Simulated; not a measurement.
# Ta2W3: one candidate of a structure search, part 3 of 3

Aim: relax a trial structure of Ta2W3 and see where it ends.

DFT PBE, scalar-relativistic, plane waves, PAW. Earlier steps stand in the parts before.

### 5 Changing settings: hubbard.sites [{species: W, l: d, u_eff: 3.0}], hubbard.double_counting amf, occupations.method methfessel_paxton, occupations.width 0.001, scf.algorithm density_mixing

Input file input.yaml:

```yaml
crystal:
  lattice:
    - [1.5250025463, 0.8804606306, 10.790743471]
    - [-1.5250025463, 0.8804606306, 10.790743471]
    - [0.0, -1.7609212612, 10.7907434709]
  atoms:
    - { symbol: Ta, position: [0.0997668579, 0.0997668579, 0.0997668579] }
    - { symbol: Ta, position: [0.9002331421, 0.9002331421, 0.9002331421] }
    - { symbol: W, position: [0.5, 0.5, 0.5] }
    - { symbol: W, position: [0.3015182361, 0.3015182361, 0.3015182361] }
    - { symbol: W, position: [0.6984817639, 0.6984817639, 0.6984817639] }
basis:
  ecutwfc: 420
kpoints:
  mp_grid: { grid: [12, 12, 12] }
hamiltonian:
  xc: pbe
  hubbard: { sites: [{ species: W, l: d, u_eff: 3.0 }], double_counting: amf }
scf:
  occupations: { method: methfessel_paxton, width: 0.001 }
  algorithm: density_mixing
output:
  forces: true
  eigenvalues: true
  stress: true
```

On the command line:

```
$ dft run input.yaml --threads 1 --pin off --max-ram 2560MiB --backend cpu --events-out ev --progress --plain --runs-dir out
```

Output (excerpt; [...] marks lines left out):

```text
Warning: RAYON_NUM_THREADS=1 ignored (pool sized by the plan → 1); use --threads N
[...]
Ta: projections on atomic orbitals take those of the free atom [Kr 4d10 4f14] 5s2 5p6 5d3 6s2, of charge +0.00 (hamiltonian.pseudopotentials.projection_atoms); the dataset's partial waves leave at most 6.0e-5 of an orbital's norm unspanned inside its sphere
[...]
  atom   2  Ta     0.00000000     0.00000000    -0.24572418
  atom   3  W     -0.00000000     0.00000000    -0.00000000
  atom   4  W     -0.00000000    -0.00000000     0.27185096
  atom   5  W      0.00000000     0.00000000    -0.27185096
[...]
--- Stress (GPa, compression-positive) ---
        2.470186       0.000000       0.000000
        0.000000       2.470186       0.000000
        0.000000       0.000000      -1.511809
  P = ⅓ Tr σ = 1.1429 GPa (11.429 kbar)
--- Band table (eV; the first three rows and the last of 189) ---
[...]
Occupation matrices written to <dir>
```

It took 85 s on 1 thread of Intel Xeon at 2.70GHz, shared host; peak memory 1.2 GiB.

```tsv
run	ending	energy change	pressure (GPa)	gap (eV)	force (eV/Å)	cycles	time
step 4	converged	0	0.0	0.00	0.00	-	5.6 min
variant	converged	-78.9 meV/atom (σ→0) (U changed: no physical gain or loss)	1.1	0.00	0.27	10	85 s
```

Changing the Hubbard U, smearing and solver moves the energy by -78.9 meV/atom (σ→0 values), and the pressure goes from 0.0 to 1.1 GPa and the largest force goes from 0.00 to 0.27 eV/Å. The U term adds an energy of its own, so the shift says nothing about which run is better.

### 6 Results

What follows sums up all 3 parts. Changes of volume or cell count from the first structure of part 1.

| quantity | value |
| --- | --- |
| symmetry at the end (tolerance 0.05 Å) | space group R-3m (No. 166) |
| conventional cell | a = 3.050 Å, b = 3.050 Å, c = 32.372 Å, α = 90.00°, β = 90.00°, γ = 120.00° |
| volume | 17.39 Å³/atom |
| energy over the elements | +0.33 eV/atom |
| gap on the mesh | none (metal) |

The space group R-3m (No. 166) is kept, and the volume per atom grows by 1.7 % from the first guess. With a positive formation energy it can't be a ground state. No finished test with a distortion of lower symmetry is shown, so the end may be a saddle point. The runs treat Ta, W without spin-orbit coupling.
